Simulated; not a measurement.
**Si37PO30 interface cell: levels of theory**

Aim: for Si37PO30 interface cell, compare levels of theory.

Method: DFT PBE, scalar-relativistic, plane waves, PAW, and further levels as typed in the inputs.

## Step 1: The starting structure

It takes space group P1 (No. 1, triclinic). The conventional cell has a = 7.680 Å, b = 7.680 Å, c = 19.781 Å, α = 90.10°, β = 100.53°, γ = 90.00°. Around Si (site symmetry 1) lie 3 O at 1.63 to 1.65 Å. Around Si (site symmetry 1) lie 3 O at 1.61 to 1.66 Å. Around Si (site symmetry 1) lie 2 O at 1.66 to 1.68 Å. Si (site symmetry 1) has 2 O at 1.65 to 1.68 Å as nearest neighbours. Around Si (site symmetry 1) lie 1 O at 1.69 Å. Around Si (site symmetry 1) lie 4 Si at 2.31 to 2.37 Å. Around Si (site symmetry 1) lie 4 Si at 2.35 to 2.47 Å. Only part of the 68 independent sites is listed.

The input asks for a charge of +1 e on the cell.

As a file:

```cif
data_structure
_symmetry_space_group_name_H-M 'P 1'
_symmetry_Int_Tables_number 1
_cell_length_a 7.6800
_cell_length_b 7.6800
_cell_length_c 19.8688
_cell_angle_alpha 101.808
_cell_angle_beta 89.900
_cell_angle_gamma 90.000
_cell_volume 1147.11
loop_
_atom_site_label
_atom_site_type_symbol
_atom_site_fract_x
_atom_site_fract_y
_atom_site_fract_z
_atom_site_occupancy
Si1 Si 0.32791 0.23773 0.02510 1
Si2 Si 0.17093 0.76591 0.01972 1
Si3 Si 0.72913 0.24277 0.00579 1
Si4 Si 0.78569 0.71785 0.00811 1
Si5 Si 0.25094 0.51329 0.93864 1
Si6 Si 0.24659 0.02361 0.92735 1
Si7 Si 0.74874 0.44894 0.93219 1
Si8 Si 0.76505 0.95349 0.94051 1
Si9 Si 0.49848 0.44770 0.86536 1
Si10 Si 0.50710 0.92813 0.86948 1
Si11 Si 0.00180 0.43528 0.86525 1
Si12 Si 0.99543 0.96281 0.85834 1
P1 P 0.50293 0.65230 0.79154 1
Si13 Si 0.49241 0.15285 0.80110 1
Si14 Si 0.00509 0.66210 0.79928 1
Si15 Si 0.98920 0.16248 0.78522 1
Si16 Si 0.76049 0.62775 0.72517 1
Si17 Si 0.72885 0.11677 0.72264 1
Si18 Si 0.24541 0.60861 0.72472 1
Si19 Si 0.25460 0.12129 0.72408 1
Si20 Si 0.74652 0.82973 0.64804 1
Si21 Si 0.74621 0.33894 0.65918 1
Si22 Si 0.24790 0.83113 0.66048 1
Si23 Si 0.25204 0.32522 0.64750 1
Si24 Si 0.01256 0.83990 0.58649 1
Si25 Si 0.98503 0.25049 0.58649 1
Si26 Si 0.48247 0.75095 0.58564 1
Si27 Si 0.51387 0.34260 0.58402 1
O1 O 0.27598 0.43316 0.01097 1
O2 O 0.12823 0.92321 0.97956 1
Si28 Si 0.01885 0.29156 0.12251 1
Si29 Si 0.48686 0.79970 0.12163 1
Si30 Si 0.24761 0.59565 0.21083 1
Si31 Si 0.74813 0.09344 0.20780 1
Si32 Si 0.49913 0.39030 0.29718 1
Si33 Si 0.99797 0.89371 0.29751 1
Si34 Si 0.74860 0.68811 0.38534 1
Si35 Si 0.24824 0.18926 0.38542 1
Si36 Si 0.99936 0.48582 0.47331 1
Si37 Si 0.49798 0.98664 0.47291 1
O3 O 0.08436 0.48197 0.16927 1
O4 O 0.90858 0.16393 0.16462 1
O5 O 0.58801 0.97540 0.16543 1
O6 O 0.41033 0.66309 0.16803 1
O7 O 0.34262 0.46467 0.25490 1
O8 O 0.15413 0.77522 0.25435 1
O9 O 0.84486 0.96515 0.25265 1
O10 O 0.65102 0.27064 0.25155 1
O11 O 0.59656 0.56708 0.34112 1
O12 O 0.40466 0.25892 0.34162 1
O13 O 0.09251 0.07224 0.34177 1
O14 O 0.90218 0.76272 0.34171 1
O15 O 0.84121 0.55007 0.42839 1
O16 O 0.65434 0.87148 0.42791 1
O17 O 0.33853 0.04979 0.42836 1
O18 O 0.15775 0.37483 0.42801 1
O19 O 0.20352 0.20359 0.08911 1
O20 O 0.88308 0.32050 0.06221 1
O21 O 0.63174 0.70822 0.06533 1
O22 O 0.31471 0.84385 0.07935 1
O23 O 0.53653 0.24071 0.04578 1
O24 O 0.97610 0.72837 0.04988 1
O25 O 0.06318 0.67323 0.52213 1
O26 O 0.93577 0.34960 0.52211 1
O27 O 0.99984 0.03020 0.55801 1
O28 O 0.56576 0.17480 0.52018 1
O29 O 0.43204 0.85478 0.52291 1
O30 O 0.49557 0.53145 0.55494 1
```

## Step 2: Single point: Si37PO30 interface cell, no spin, charge +1

The input, input.yaml:

```yaml
crystal:
  lattice:
    - [7.67999694, 3.523e-05, 0.00685155]
    - [3.523e-05, 7.6795939, -0.07897777]
    - [0.01731342, -3.86552167, 19.48918547]
  atoms:
    - { symbol: Si, position: [0.32791034, 0.23773037, 0.02509988] }
    - { symbol: Si, position: [0.17093296, 0.76591163, 0.01972326] }
    - { symbol: Si, position: [0.7291293, 0.24277068, 0.00579209] }
    - { symbol: Si, position: [0.7856863, 0.71785357, 0.00810658] }
    - { symbol: Si, position: [0.25093781, 0.51328966, 0.93863909] }
    - { symbol: Si, position: [0.24658744, 0.02360598, 0.92735089] }
    - { symbol: Si, position: [0.74873961, 0.44893645, 0.93219154] }
    - { symbol: Si, position: [0.76504806, 0.95348531, 0.94050564] }
    - { symbol: Si, position: [0.49847593, 0.44770386, 0.86536053] }
    - { symbol: Si, position: [0.50710086, 0.92812827, 0.86947878] }
    - { symbol: Si, position: [0.00179745, 0.43527571, 0.86525168] }
    - { symbol: Si, position: [0.99543312, 0.96281226, 0.85833719] }
    - { symbol: P, position: [0.50292866, 0.65230391, 0.79153905] }
    - { symbol: Si, position: [0.49241346, 0.15285229, 0.80109834] }
    - { symbol: Si, position: [0.00509205, 0.66210466, 0.79927783] }
    - { symbol: Si, position: [0.98920013, 0.16248278, 0.78522289] }
    - { symbol: Si, position: [0.76048558, 0.62775249, 0.72516553] }
    - { symbol: Si, position: [0.72885228, 0.11676508, 0.72263813] }
    - { symbol: Si, position: [0.24541196, 0.60861492, 0.72471527] }
    - { symbol: Si, position: [0.25459637, 0.12129129, 0.72408246] }
    - { symbol: Si, position: [0.74652242, 0.82972878, 0.64803529] }
    - { symbol: Si, position: [0.74620615, 0.338942, 0.65918038] }
    - { symbol: Si, position: [0.24790076, 0.83112613, 0.66047952] }
    - { symbol: Si, position: [0.25204281, 0.32522138, 0.64749858] }
    - { symbol: Si, position: [0.0125601, 0.83990461, 0.58649046] }
    - { symbol: Si, position: [0.98503162, 0.2504935, 0.58649283] }
    - { symbol: Si, position: [0.48246938, 0.75094927, 0.58564343] }
    - { symbol: Si, position: [0.51387183, 0.3425979, 0.58402376] }
    - { symbol: O, position: [0.27597617, 0.4331614, 0.01096529] }
    - { symbol: O, position: [0.12823497, 0.92321212, 0.97955602] }
    - { symbol: Si, position: [0.01885018, 0.2915567, 0.1225097] }
    - { symbol: Si, position: [0.4868627, 0.79969696, 0.12163252] }
    - { symbol: Si, position: [0.2476097, 0.59564915, 0.21082895] }
    - { symbol: Si, position: [0.74813421, 0.09344488, 0.20779649] }
    - { symbol: Si, position: [0.49913379, 0.39030457, 0.29718058] }
    - { symbol: Si, position: [0.99797284, 0.89371484, 0.29751119] }
    - { symbol: Si, position: [0.74859806, 0.68810797, 0.38533941] }
    - { symbol: Si, position: [0.24824353, 0.18926188, 0.38541566] }
    - { symbol: Si, position: [0.99936152, 0.48582375, 0.47331427] }
    - { symbol: Si, position: [0.49798329, 0.98664069, 0.47291067] }
    - { symbol: O, position: [0.0843556, 0.48196735, 0.16926785] }
    - { symbol: O, position: [0.90858166, 0.16392674, 0.16461992] }
    - { symbol: O, position: [0.5880144, 0.97540372, 0.16542902] }
    - { symbol: O, position: [0.41033219, 0.66309062, 0.16803043] }
    - { symbol: O, position: [0.34262355, 0.46466946, 0.25489809] }
    - { symbol: O, position: [0.15413421, 0.77521978, 0.25434967] }
    - { symbol: O, position: [0.84485754, 0.96514975, 0.25265131] }
    - { symbol: O, position: [0.65102368, 0.27063939, 0.25155111] }
    - { symbol: O, position: [0.59656216, 0.56708391, 0.34112271] }
    - { symbol: O, position: [0.40465929, 0.25892164, 0.34162478] }
    - { symbol: O, position: [0.09251262, 0.07223717, 0.34177131] }
    - { symbol: O, position: [0.90218128, 0.76271913, 0.34171259] }
    - { symbol: O, position: [0.84120589, 0.55007458, 0.42838656] }
    - { symbol: O, position: [0.65434191, 0.87147859, 0.42791416] }
    - { symbol: O, position: [0.33853478, 0.0497878, 0.42836424] }
    - { symbol: O, position: [0.15775298, 0.37482621, 0.42800766] }
    - { symbol: O, position: [0.20351683, 0.20358575, 0.08910763] }
    - { symbol: O, position: [0.88307679, 0.32049939, 0.06221132] }
    - { symbol: O, position: [0.63173705, 0.70822399, 0.06532649] }
    - { symbol: O, position: [0.31471222, 0.84385036, 0.07934891] }
    - { symbol: O, position: [0.53652739, 0.24071432, 0.04578072] }
    - { symbol: O, position: [0.97609774, 0.72836835, 0.04987736] }
    - { symbol: O, position: [0.06317642, 0.67323251, 0.52212503] }
    - { symbol: O, position: [0.93577478, 0.3495961, 0.52211379] }
    - { symbol: O, position: [0.9998354, 0.03020313, 0.55800789] }
    - { symbol: O, position: [0.56576276, 0.17480441, 0.52018493] }
    - { symbol: O, position: [0.43204394, 0.85478044, 0.52290867] }
    - { symbol: O, position: [0.49556578, 0.53144814, 0.55494105] }
total_charge: 1
scf:
  occupations: { method: gaussian, width: 0.02 }
output:
  forces: true
  stress: false
  eigenvalues: true
kpoints:
  mp_grid: { grid: [2, 2, 1] }
hamiltonian:
  xc: pbe
```

Run with:

```sh
> dft run input.yaml --threads 8 --pin off --max-ram 32768MiB --backend cpu --events-out ev --progress --plain --runs-dir out
```

Standard output, shortened:

```text
Warning: RAYON_NUM_THREADS=8 ignored (pool sized by the plan → 8); use --threads N
[...]
Pseudopotentials: kind: paw
Pseudopotential: Si, paw, valence charge 4, recommended cutoff 420 eV (normal), Si.paw
Pseudopotential: P, paw, valence charge 5, recommended cutoff 420 eV (normal), P.paw
Pseudopotential: O, paw, valence charge 6, recommended cutoff 420 eV (normal), O.paw
Functional definition: PBE
[...]
Crystal: 68 atoms, lattice volume = 1147.112 Å³
Basis set: ecut = 420 eV, 22421 PW (Γ), exchange–correlation on 108×108×270 points (8 copies of the dense FFT grid, shifted against one another)
Bands: 234, of which v1, the nominal top of the filled ones, is band 166 counted from 1 (165 counted from 0)
Symmetry: 1 space group operations
Space group: P1 (ITA 1), of the structure as read, at distance tolerance 1.0e-4 Å
k-points: 4
[...]
SCF iter   1: F=—  HF=-41350.677098 eV  |F-HF|=—  |Δ(HF+E_count)|=         —  Δρ=7.95e-3  dr2=5.34e0  ethr=1.77e-3  ⟨swp⟩=7.0  Hψ=4944  notcnv=0  defer=72
[...]
SCF iter  12: F=-41349.653435 eV  HF=-41349.653435 eV  |F-HF|=5.82e-11  |Δ(HF+E_count)|=   4.40e-9  Δρ=8.51e-7  dr2=7.80e-9  ethr=3.01e-11  ⟨swp⟩=4.0  Hψ=2643  notcnv=0
[...]
SCF converged after 12 iterations
Free energy (F): -41349.653435 eV
[...]
E sigma→0 (E₀):  -41349.653435 eV
Fermi energy:    4.512075 eV
[...]
--- Forces (eV/Å), atoms counted from 1 ---
  atom   1  Si     0.08131990    -0.06785994     0.71020505
  atom   2  Si     0.13325007     0.04947994     0.59720156
  atom   3  Si    -0.08697048     0.07374967     0.54424401
  atom   4  Si    -0.12182421    -0.06835259     0.53363000
  atom   5  Si    -0.25562808     0.11943568     0.20221812
  atom   6  Si    -0.32415400    -0.24965181    -0.03968615
  atom   7  Si     0.13283744     0.18082688    -0.06528202
  atom   8  Si     0.14596337    -0.19810631    -0.10129547
[...]
--- Band table (eV) ---
[...]
```

It took 15 s on 8 threads of Arm Neoverse V2, shared host; peak memory 5.1 GiB.

## Step 3: Single point: LDA

input.yaml: that of step 2 with these lines changed.

```diff
@@ -84,2 +84,2 @@
 hamiltonian:
-  xc: pbe
+  xc: lda
```

Run with:

```sh
> dft run input.yaml --threads 8 --pin off --max-ram 32768MiB --backend cpu --events-out ev --progress --plain --runs-dir out
```

Standard output, shortened:

```text
Warning: RAYON_NUM_THREADS=8 ignored (pool sized by the plan → 8); use --threads N
[...]
[... 4 set-up lines as earlier in the session ...]
Functional definition: SPW92
[...]
Crystal: 68 atoms, lattice volume = 1147.112 Å³
Basis set: ecut = 420 eV, 22421 PW (Γ)
Bands: 234, of which v1, the nominal top of the filled ones, is band 166 counted from 1 (165 counted from 0)
[... 2 set-up lines as earlier in the session ...]
k-points: 4
[...]
SCF iter   1: F=—  HF=-39951.178903 eV  |F-HF|=—  |Δ(HF+E_count)|=         —  Δρ=5.88e-3  dr2=5.10e0  ethr=1.77e-3  ⟨swp⟩=7.0  Hψ=4968  notcnv=0  defer=104
[...]
SCF iter  12: F=-39950.149202 eV  HF=-39950.149202 eV  |F-HF|=4.13e-9  |Δ(HF+E_count)|=   7.49e-8  Δρ=1.37e-6  dr2=2.58e-8  ethr=3.01e-11  ⟨swp⟩=17.2  Hψ=3807  notcnv=0
[...]
SCF converged after 12 iterations
Free energy (F): -39950.149202 eV
[...]
E sigma→0 (E₀):  -39950.149202 eV
Fermi energy:    4.231702 eV
[...]
--- Forces (eV/Å), atoms counted from 1 ---
  atom   1  Si     0.10734498     0.10683698     1.01264540
  atom   2  Si    -0.02139103     0.29389481     0.80399894
  atom   3  Si    -0.13622315     0.12356580     0.90201776
  atom   4  Si    -0.05098787    -0.20146538     0.91270232
  atom   5  Si    -0.23702788    -0.01468503     0.49910482
  atom   6  Si    -0.50149976    -0.41926442     0.19213401
  atom   7  Si     0.13340268     0.19363609    -0.00321401
  atom   8  Si     0.18738775    -0.16662097    -0.06634583
[...]
--- Band table (eV) ---
[...]
```

Run time: 14 s. Hardware: 8 threads of Arm Neoverse V2, shared host; peak memory 5 GiB.

## Step 4: Single point: HSE06

input.yaml: that of step 3 with these lines changed.

```diff
@@ -84,2 +84,2 @@
 hamiltonian:
-  xc: lda
+  xc: hse06
```

Run with:

```sh
> dft run input.yaml --threads 8 --pin off --max-ram 32768MiB --backend cpu --events-out ev --progress --plain --runs-dir out
```

Standard output, shortened:

```text
Warning: RAYON_NUM_THREADS=8 ignored (pool sized by the plan → 8); use --threads N
[...]
[... 4 set-up lines as earlier in the session ...]
Functional definition: HSE06
[...]
Crystal: 68 atoms, lattice volume = 1147.112 Å³
Basis set: ecut = 420 eV, 22421 PW (Γ), exchange–correlation on 108×108×270 points (8 copies of the dense FFT grid, shifted against one another)
Bands: 234, of which v1, the nominal top of the filled ones, is band 166 counted from 1 (165 counted from 0)
[... 2 set-up lines as earlier in the session ...]
k-points: 4
[...]
hybrid SCF converged: 3 outer / 15 inner (+9 warm-up), last move |dexx| = 2.70e-9 eV, tail = 1.84e-8 eV
Stability not checked: this state was not tested for a lower state beside it, because the functional holds exact exchange (a hybrid, or Hartree-Fock), whose exchange loop this test does not read (fock_operator; see scf.lower_state_search)
Free energy (F): -41364.200657 eV
Frozen-core exchange: fock
[...]
E sigma→0 (E₀):  -41364.200657 eV
Fermi energy:    4.306867 eV
[...]
--- Forces (eV/Å), atoms counted from 1 ---
  atom   1  Si     0.10426446     0.28356179     1.14558149
  atom   2  Si    -0.07414850     0.47954024     0.84419962
  atom   3  Si    -0.14622642     0.14226461     1.08238469
  atom   4  Si    -0.05576983    -0.18748215     1.07555267
  atom   5  Si    -0.25613213    -0.08221716     0.65737493
  atom   6  Si    -0.63139925    -0.61210648     0.31973681
  atom   7  Si     0.16928909     0.26206883    -0.01291251
  atom   8  Si     0.15126500    -0.15425543    -0.09461121
[...]
--- Band table (eV) ---
[...]
```

Run time: 8.8 min. Hardware: 8 threads of Arm Neoverse V2, shared host; peak memory 22 GiB.

## Step 5: Summary of results

```
step  level  energy (eV)  gap on the mesh (eV)     time
   2    PBE   -41349.653                  0.69     15 s
   3    LDA   -39950.149                  0.60     14 s
   4  HSE06   -41364.201                  1.34  8.8 min
```

Totals of different systems or levels have different zeros; only balanced differences at one level mean anything.

The gap on the mesh runs from 0.60 eV with LDA to 1.34 eV with HSE06.
